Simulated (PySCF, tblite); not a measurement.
# C₅H₁₄SeSi₂: geometry, infrared bands and NMR shifts

Wanted: the infrared bands and NMR shifts of C₅H₁₄SeSi₂ (`C/C=C\C[SiH2][Se]C[SiH3]`), by calculation.

Programs: tblite 0.8.0 and PySCF 2.14.0, with density-fitted response routines of our own. Each step states its level of theory. These are calculated values for one molecule in the gas phase, unless marked as measured. Atoms are numbered from 0 throughout.

### 1 Starting geometry

22 atoms, charge 0, multiplicity 1; geometry from: force field or distance geometry start.

Bonds of the start (Å): C0–C1 1.49, C1–C2 1.34, C2–C3 1.48, C3–Si4 1.89, Si4–Se5 2.26, Se5–C6 1.96, C6–Si7 1.87, C0–H8 1.13, C0–H9 1.13, C0–H10 1.08, C1–H11 1.10, C2–H12 1.08, C3–H13 1.08, C3–H14 1.12, Si4–H15 1.48, Si4–H16 1.47, C6–H17 1.12, C6–H18 1.10, Si7–H19 1.48, Si7–H20 1.46, Si7–H21 1.48.

### 2 Geometry optimisation with GFN2-xTB

The job: settings as JSON, then the geometry in Å.

```
{"job": {"kind": "relax", "xc": "GFN2-xTB", "basis": "xTB"}, "charge": 0, "multiplicity": 1}
C     -3.909800     0.714400     0.871900
C     -3.600900    -0.512900     0.093400
C     -2.417600    -0.721100    -0.492900
C     -1.312800     0.266900    -0.478000
Si     0.117900    -0.652600     0.353400
Se     1.953200     0.651200     0.601000
C      3.494100    -0.428300     0.037400
Si     4.752300     0.774400    -0.647800
H     -4.715500     0.426400     1.606400
H     -4.441000     1.398000     0.141700
H     -3.062000     1.183500     1.359500
H     -4.380000    -1.283500     0.045500
H     -2.318600    -1.657200    -1.016600
H     -1.529100     1.212400     0.004700
H     -0.973000     0.528500    -1.512000
H     -0.396800    -1.193300     1.630600
H      0.499800    -1.732700    -0.574100
H      3.211000    -1.148400    -0.778100
H      3.898700    -1.032700     0.864400
H      5.569000     0.141600    -1.702700
H      5.592300     1.228000     0.456800
H      3.958400     1.856800    -1.266100
```

Started as:

```sh
> OMP_NUM_THREADS=1 python probes_run.py task.json out
```

One launch serves the whole session: the jobs run in the order shown.

Output:

```text
step      E/eV     max force
  0    -665.18344    2.354
  1    -665.34022    1.268
  2    -665.38704    0.761
  3    -665.42368    0.433
  4    -665.46113    0.405
  5    -665.47337    0.370
  6    -665.49200    0.254
  7    -665.50134    0.205
  8    -665.51170    0.213
  9    -665.51891    0.192
 10    -665.52669    0.226
 11    -665.53393    0.210
 12    -665.54081    0.213
 13    -665.54639    0.208
 14    -665.55110    0.148
 15    -665.55558    0.166
 16    -665.56001    0.162
 17    -665.56396    0.128
 18    -665.56733    0.126
 19    -665.57048    0.131
 20    -665.57384    0.166
 21    -665.57741    0.155
 22    -665.58092    0.122
 23    -665.58417    0.138
 24    -665.58692    0.109
 25    -665.58882    0.097
 26    -665.59004    0.074
 27    -665.59103    0.083
 28    -665.59208    0.089
 29    -665.59315    0.072
 30    -665.59409    0.077
 31    -665.59492    0.062
 32    -665.59581    0.075
 33    -665.59674    0.087
 34    -665.59753    0.071
 35    -665.59811    0.052
 36    -665.59863    0.064
 37    -665.59915    0.058
 38    -665.59962    0.051
 39    -665.60002    0.046
 40    -665.60043    0.059
 41    -665.60100    0.079
 42    -665.60174    0.076
 43    -665.60248    0.060
 44    -665.60308    0.052
 45    -665.60365    0.069
 46    -665.60427    0.075
 47    -665.60488    0.061
 48    -665.60536    0.046
 49    -665.60573    0.041
 50    -665.60613    0.058
 51    -665.60671    0.070
 52    -665.60748    0.070
 53    -665.60840    0.082
 54    -665.60945    0.086
 55    -665.61063    0.088
 56    -665.61186    0.075
 57    -665.61292    0.065
 58    -665.61375    0.068
 59    -665.61458    0.083
 60    -665.61576    0.089
 61    -665.61743    0.102
 62    -665.61914    0.088
 63    -665.62008    0.082
 64    -665.61971    0.111
 65    -665.62121    0.064
 66    -665.62155    0.057
 67    -665.62268    0.060
 68    -665.62312    0.060
 69    -665.62387    0.058
 70    -665.62438    0.054
 71    -665.62506    0.073
 72    -665.62567    0.092
 73    -665.62643    0.081
 74    -665.62709    0.048
 75    -665.62766    0.053
 76    -665.62819    0.052
 77    -665.62880    0.064
 78    -665.62944    0.064
 79    -665.62995    0.046
 80    -665.63029    0.036
 81    -665.63058    0.042
 82    -665.63094    0.054
 83    -665.63143    0.066
 84    -665.63198    0.056
 85    -665.63248    0.054
 86    -665.63269    0.070
 87    -665.63328    0.059
 88    -665.63377    0.052
 89    -665.63461    0.045
 90    -665.63507    0.044
 91    -665.63551    0.045
 92    -665.63592    0.049
 93    -665.63681    0.069
 94    -665.63790    0.102
 95    -665.63925    0.097
 96    -665.64019    0.069
 97    -665.64068    0.059
 98    -665.64107    0.062
 99    -665.64160    0.099
100    -665.64231    0.106
101    -665.64321    0.064
102    -665.64402    0.062
103    -665.64454    0.059
104    -665.64537    0.092
105    -665.64635    0.090
106    -665.64740    0.059
107    -665.64841    0.079
108    -665.64953    0.076
109    -665.65049    0.109
110    -665.65212    0.104
111    -665.65342    0.075
112    -665.65472    0.063
113    -665.65551    0.061
114    -665.65706    0.071
115    -665.65853    0.079
116    -665.65979    0.092
117    -665.66148    0.089
118    -665.66319    0.091
119    -665.66536    0.086
120    -665.66666    0.074
121    -665.66801    0.069
122    -665.66883    0.068
123    -665.66923    0.082
124    -665.66986    0.066
125    -665.67036    0.067
126    -665.67137    0.076
127    -665.67232    0.101
128    -665.67315    0.082
129    -665.67389    0.052
130    -665.67448    0.062
131    -665.67536    0.087
132    -665.67646    0.086
133    -665.67747    0.068
134    -665.67815    0.058
135    -665.67865    0.050
136    -665.67915    0.061
137    -665.67974    0.054
138    -665.68027    0.043
139    -665.68075    0.039
140    -665.68119    0.051
141    -665.68164    0.051
142    -665.68205    0.047
143    -665.68243    0.039
144    -665.68275    0.036
145    -665.68306    0.035
146    -665.68336    0.048
147    -665.68367    0.052
148    -665.68398    0.044
149    -665.68432    0.031
150    -665.68461    0.035
151    -665.68494    0.041
152    -665.68525    0.043
153    -665.68554    0.036
154    -665.68581    0.034
155    -665.68603    0.037
156    -665.68619    0.028
157    -665.68632    0.026
158    -665.68642    0.020
159    -665.68651    0.023
160    -665.68659    0.020
161    -665.68666    0.025
162    -665.68674    0.023
163    -665.68685    0.024
164    -665.68700    0.025
165    -665.68719    0.035
166    -665.68743    0.047
167    -665.68772    0.040
168    -665.68805    0.045
169    -665.68842    0.043
170    -665.68888    0.047
171    -665.68947    0.056
172    -665.69022    0.060
173    -665.69116    0.064
174    -665.69169    0.109
175    -665.69296    0.081
176    -665.69374    0.058
177    -665.69470    0.067
178    -665.69521    0.071
179    -665.69570    0.048
180    -665.69629    0.038
181    -665.69672    0.051
182    -665.69712    0.033
183    -665.69735    0.031
184    -665.69753    0.025
185    -665.69768    0.019
186    -665.69780    0.018
187    -665.69789    0.018
188    -665.69795    0.022
189    -665.69799    0.019
190    -665.69804    0.016
191    -665.69809    0.013
192    -665.69813    0.014
193    -665.69816    0.012
194    -665.69819    0.013
195    -665.69822    0.016
196    -665.69826    0.016
197    -665.69830    0.014
198    -665.69834    0.010
199    -665.69837    0.011
200    -665.69840    0.015
201    -665.69843    0.017
202    -665.69847    0.015
203    -665.69851    0.015
204    -665.69855    0.011
205    -665.69859    0.013
206    -665.69863    0.012
207    -665.69867    0.015
208    -665.69872    0.018
209    -665.69879    0.022
210    -665.69887    0.025
211    -665.69896    0.025
212    -665.69905    0.023
213    -665.69914    0.019
214    -665.69921    0.016
215    -665.69926    0.019
216    -665.69930    0.021
217    -665.69936    0.021
218    -665.69941    0.019
219    -665.69947    0.016
220    -665.69951    0.013
221    -665.69954    0.011
222    -665.69956    0.009
```

Along the way: (not every step is listed)

| step | energy from step 0 (eV) | largest force (eV/Å) |
| --- | --- | --- |
| 0 | 0.0000 | 2.3537 |
| 1 | -0.1568 | 1.2676 |
| 2 | -0.2036 | 0.7608 |
| 3 | -0.2402 | 0.4331 |
| 4 | -0.2777 | 0.4053 |
| 5 | -0.2899 | 0.3696 |
| 6 | -0.3086 | 0.2537 |
| 7 | -0.3179 | 0.2051 |
| 8 | -0.3283 | 0.2133 |
| 28 | -0.4086 | 0.0892 |
| 48 | -0.4219 | 0.0463 |
| 68 | -0.4397 | 0.0601 |
| 88 | -0.4503 | 0.0522 |
| 108 | -0.4661 | 0.0760 |
| 128 | -0.4897 | 0.0819 |
| 148 | -0.5005 | 0.0440 |
| 168 | -0.5046 | 0.0446 |
| 188 | -0.5145 | 0.0217 |
| 208 | -0.5153 | 0.0181 |
| 217 | -0.5159 | 0.0211 |
| 218 | -0.5160 | 0.0189 |
| 219 | -0.5160 | 0.0160 |
| 220 | -0.5161 | 0.0128 |
| 221 | -0.5161 | 0.0108 |
| 222 | -0.5161 | 0.0095 |

Close pairs (by a distance rule), those that changed most:

| bond | before (Å) | after (Å) | change (Å) |
| --- | --- | --- | --- |
| C0–H9 | 1.133 | 1.090 | -0.042 |
| C0–H8 | 1.128 | 1.090 | -0.037 |
| C6–Si7 | 1.871 | 1.906 | +0.036 |
| C6–H17 | 1.124 | 1.089 | -0.035 |
| C3–H14 | 1.119 | 1.090 | -0.029 |
| Si7–H21 | 1.478 | 1.462 | -0.016 |
| C1–H11 | 1.097 | 1.083 | -0.014 |
| Si4–H15 | 1.479 | 1.467 | -0.012 |

The next job starts from the end point, and lists it.

### 3 Infrared spectrum with GFN2-xTB

The job: settings as JSON, then the geometry in Å.

```
{"job": {"kind": "ir", "xc": "GFN2-xTB", "basis": "xTB"}, "charge": 0, "multiplicity": 1}
C     -3.419254     0.346449     1.451313
C     -3.516039    -0.539631     0.252791
C     -2.727123    -0.524262    -0.812064
C     -1.560457     0.368583    -1.042308
Si     0.019713    -0.462693    -0.388122
Se     1.742882     0.975306    -0.765290
C      3.143214    -0.212378    -0.054171
Si     4.857162     0.615571    -0.157928
H     -3.195101    -0.251374     2.335100
H     -4.372761     0.844868     1.626943
H     -2.644255     1.098997     1.342888
H     -4.325720    -1.257540     0.291361
H     -2.902319    -1.246461    -1.598594
H     -1.692087     1.332097    -0.550330
H     -1.449150     0.562975    -2.109545
H     -0.059305    -0.732502     1.051724
H      0.307163    -1.720714    -1.086641
H      3.101248    -1.132234    -0.635826
H      2.868044    -0.444869     0.973845
H      5.810195    -0.333002     0.425715
H      4.829409     1.859538     0.609389
H      5.174128     0.872664    -1.561883
```

Output:

```text
mode    cm-1     km/mol
  1      19.6      0.00
  2      25.1      1.87
  3      39.5      0.04
  4      50.4      0.16
  5      58.7      0.09
  6      70.8      0.45
  7     111.9      0.49
  8     124.0      1.97
  9     147.7      0.12
 10     177.3      0.65
 11     292.9      1.18
 12     370.6     20.87
 13     435.1     17.72
 14     437.2     30.18
 15     474.7      5.99
 16     499.8     23.94
 17     540.3     14.75
 18     556.4      9.28
 19     614.1     76.82
 20     671.6    352.85
 21     704.7    279.10
 22     716.8     16.03
 23     744.8     44.00
 24     763.7    179.26
 25     771.7     91.30
 26     779.2    509.48
 27     786.0    161.79
 28     791.0    142.82
 29     805.3     47.46
 30     929.7      0.29
 31     949.3     10.53
 32    1031.4     57.62
 33    1033.8     15.05
 34    1043.7      1.60
 35    1080.2      7.48
 36    1127.2      4.95
 37    1150.1      4.00
 38    1199.8     60.79
 39    1276.9      3.14
 40    1359.7     37.71
 41    1407.1     16.12
 42    1424.1     14.67
 43    1461.4      1.32
 44    1478.9      3.95
 45    1491.7      2.73
 46    1730.3     11.01
 47    2213.0    311.37
 48    2228.4    126.49
 49    2247.4    345.08
 50    2278.6    162.23
 51    2281.7    310.12
 52    2968.8     29.00
 53    2972.3     16.34
 54    2976.4     20.93
 55    2987.7     34.77
 56    2991.8     30.08
 57    3008.2     40.10
 58    3042.5     16.02
 59    3055.6     12.54
 60    3064.1    120.78
```

The strongest bands and the atoms that carry them (share of the mass-weighted mode):

| cm⁻¹ | km/mol | atoms |
| --- | --- | --- |
| 672 | 352.9 | H16 38 %, H15 36 % |
| 705 | 279.1 | Si4 25 %, C3 18 %, H11 14 %, H12 10 % |
| 764 | 179.3 | H19 56 %, H21 19 %, H20 13 % |
| 779 | 509.5 | H19 33 %, H20 23 %, H21 23 %, Si7 16 % |
| 2213 | 311.4 | H16 60 %, H15 36 % |
| 2247 | 345.1 | H19 96 % |
| 2279 | 162.2 | H21 79 %, H20 18 % |
| 2282 | 310.1 | H20 79 %, H21 17 % |

### 4 Shielding tensors: PBE0/pcSseg-1

Same as in step 3 but for these lines:

```diff
@@ -1,2 +1,2 @@
-{"job": {"kind": "ir", "xc": "GFN2-xTB", "basis": "xTB"}, "charge": 0, "multiplicity": 1}
+{"job": {"kind": "nmr", "xc": "PBE0", "basis": "pcSseg-1"}, "charge": 0, "multiplicity": 1}
 C     -3.419254     0.346449     1.451313
```

With the program's defaults for keys left out, this is: GIAO PBE0/pcSseg-1 NMR shielding, non-relativistic, gas phase.

Output:

```text
coarse grid: 80664 points
cycle   1  E = -3178.3627377650  dE = -5.226e-01  |g| = 7.620e-01  |ddm| = 4.270e+00
cycle   2  E = -3178.3624763500  dE =  2.614e-04  |g| = 5.515e-01  |ddm| = 8.089e-01
cycle   3  E = -3178.4134380236  dE = -5.096e-02  |g| = 1.416e-01  |ddm| = 5.329e-01
cycle   4  E = -3178.4184620885  dE = -5.024e-03  |g| = 3.434e-02  |ddm| = 1.620e-01
cycle   5  E = -3178.4187531333  dE = -2.910e-04  |g| = 1.285e-02  |ddm| = 4.465e-02
cycle   6  E = -3178.4187961172  dE = -4.298e-05  |g| = 1.682e-03  |ddm| = 1.250e-02
cycle   7  E = -3178.4187965478  dE = -4.306e-07  |g| = 1.057e-03  |ddm| = 2.455e-03
final grid: 168176 points
cycle   8  E = -3178.4187800287  dE =  4.207e-07  |g| = 1.819e-03  |ddm| = 3.148e-03
cycle   9  E = -3178.4187782321  dE =  1.797e-06  |g| = 3.195e-03  |ddm| = 4.247e-03
cycle  10  E = -3178.4187808864  dE = -2.654e-06  |g| = 1.456e-04  |ddm| = 2.684e-03
cycle  11  E = -3178.4187808914  dE = -5.002e-09  |g| = 1.519e-05  |ddm| = 1.294e-04
cycle  12  E = -3178.4187808914  dE = -3.320e-11  |g| = 8.223e-06  |ddm| = 1.985e-05
converged SCF energy = -3178.4187808914

GIAO shielding tensors (ppm)
atom      isotropic    diamagn.    paramagn.     s11        s22        s33       span
  0 C      171.183     249.453     -78.270    154.384    176.332    182.833     28.449
  1 C       53.817     253.858    -200.041    -59.530     62.126    158.855    218.385
  2 C       57.681     257.553    -199.872    -52.555     69.283    156.315    208.870
  3 C      171.019     255.953     -84.934    148.708    175.316    189.033     40.324
  4 Si     375.711     882.920    -507.209    337.226    354.866    435.040     97.814
  5 Se    2056.728    3005.873    -949.145   1692.674   1843.903   2633.605    940.931
  6 C      182.147     254.626     -72.479    173.539    174.946    197.955     24.416
  7 Si     417.128     878.290    -461.162    388.504    398.823    464.057     75.552
  8 H       30.033      30.314      -0.280     26.501     27.522     36.077      9.577
  9 H       30.022      26.383       3.639     25.817     27.132     37.116     11.299
 10 H       29.627      33.170      -3.543     24.959     30.710     33.211      8.253
 11 H       25.984      28.411      -2.427     23.379     25.988     28.586      5.207
 12 H       25.920      30.722      -4.803     22.921     26.146     28.692      5.771
 13 H       29.326      33.971      -4.645     24.667     30.416     32.894      8.226
 14 H       29.855      32.476      -2.621     24.588     29.733     35.244     10.657
 15 H       27.024      33.155      -6.131     22.852     26.241     31.980      9.128
 16 H       26.966      32.296      -5.330     22.687     26.135     32.076      9.389
 17 H       30.090      32.201      -2.111     22.755     29.088     38.429     15.674
 18 H       30.085      33.258      -3.173     22.602     29.294     38.358     15.756
 19 H       27.473      26.596       0.876     23.495     24.959     33.963     10.468
 20 H       27.743      27.966      -0.224     23.776     26.479     32.973      9.198
 21 H       27.725      27.806      -0.081     23.803     26.313     33.060      9.257
```

Run time: 2.7 min. Hardware: 1 thread of Intel Xeon at 2.50GHz, shared host; peak memory 1.1 GiB.

The references, computed at this level on geometries of the same kind, shield at (ppm): 1H TMS 31.72, 13C TMS 186.9, 29Si TMS 349.2, 77Se Me2Se 1758. Their shielding less the atom's gives the shift. The references are single molecules in the gas phase. Atoms listed in one row are averaged.

| atoms | environment | σ (ppm) | δ (ppm) |
| --- | --- | --- | --- |
| C1 | alkene CH | 53.8 | 133.1 |
| C2 | alkene CH | 57.7 | 129.2 |
| C3 | allylic sp3 CH2 bonded to Si | 171.0 | 15.9 |
| C0 | allylic methyl carbon | 171.2 | 15.7 |
| C6 | sp3 CH2 bonded to Se and Si | 182.1 | 4.8 |
| H12 | hydrogen on an alkene CH | 25.92 | 5.80 |
| H11 | hydrogen on an alkene CH | 25.98 | 5.73 |
| H15, H16 | hydrogen on a silicon bonded to C, Se | 27.00 | 4.72 |
| H19, H20, H21 | hydrogen on a silicon bonded to C | 27.65 | 4.07 |
| H13, H14 | hydrogen on an allylic sp3 CH2 bonded to Si | 29.59 | 2.13 |
| H8, H9, H10 | hydrogen on an allylic methyl carbon | 29.89 | 1.82 |
| H17, H18 | hydrogen on an sp3 CH2 bonded to Se and Si | 30.09 | 1.63 |
| Si4 | silicon bonded to C, Se, 2 H | 375.7 | -26.6 |
| Si7 | silicon bonded to C, 3 H | 417.1 | -68.0 |
| Se5 | selenium bonded to C, Si | 2057 | -298 |

The run also stored atomic charges by several schemes (e):

| atoms | Mulliken | IAO | Hirshfeld | ESP fit |
| --- | --- | --- | --- | --- |
| C0 | -0.22 | -0.43 | -0.12 | -0.39 |
| C1 | -0.22 | -0.15 | -0.05 | 0.15 |
| C2 | -0.20 | -0.16 | -0.05 | -0.66 |
| C3 | -0.48 | -0.54 | -0.16 | 0.23 |
| Si4 | 0.68 | 0.65 | 0.29 | 0.08 |
| Se5 | -0.39 | -0.12 | -0.06 | -0.26 |
| C6 | -0.60 | -0.64 | -0.17 | -0.38 |
| Si7 | 0.55 | 0.62 | 0.31 | 0.46 |

Mayer bond orders: C0–C1 1.07, C1–C2 1.93, C2–C3 1.05, C3–Si4 0.90, Si4–Se5 0.93, Se5–C6 1.01, C6–Si7 0.87.

### 5 Summary of results

| quantity | value |
| --- | --- |
| strongest single infrared mode (GFN2-xTB) | 779 cm⁻¹, 509 km/mol |
| zero-point energy (GFN2-xTB) | 103.0 kcal/mol |
| 13C shifts against TMS (PBE0/pcSseg-1) | 133.1, 129.2, 15.9, 15.7, 4.8 ppm |
| 1H shifts against TMS (PBE0/pcSseg-1, means over atoms taken as alike) | 5.80, 5.73, 4.72, 4.07, 2.13, 1.82, 1.63 ppm |
| 29Si shifts against TMS (PBE0/pcSseg-1) | -26.6, -68.0 ppm |
| 77Se shifts against Me2Se (PBE0/pcSseg-1) | -298 ppm |

The optimisation took 222 steps and gained 0.516 eV; among the close pairs (by a distance rule), C0–H9 changed most, from 1.133 to 1.090 Å. All 60 modes are real, so the xTB geometry is a minimum. The strongest single mode, at 779 cm⁻¹, moves mainly H19, H20 and H21. GFN2-xTB is a fitted tight-binding method: band positions and strengths are rough. Its intensities can rank the bands wrongly. At PBE0/pcSseg-1: The largest span, 941 ppm, is at Se5, where the paramagnetic term is -949 ppm. Spin-orbit coupling is left out, which matters for shieldings and couplings at and beside the heavy atoms.
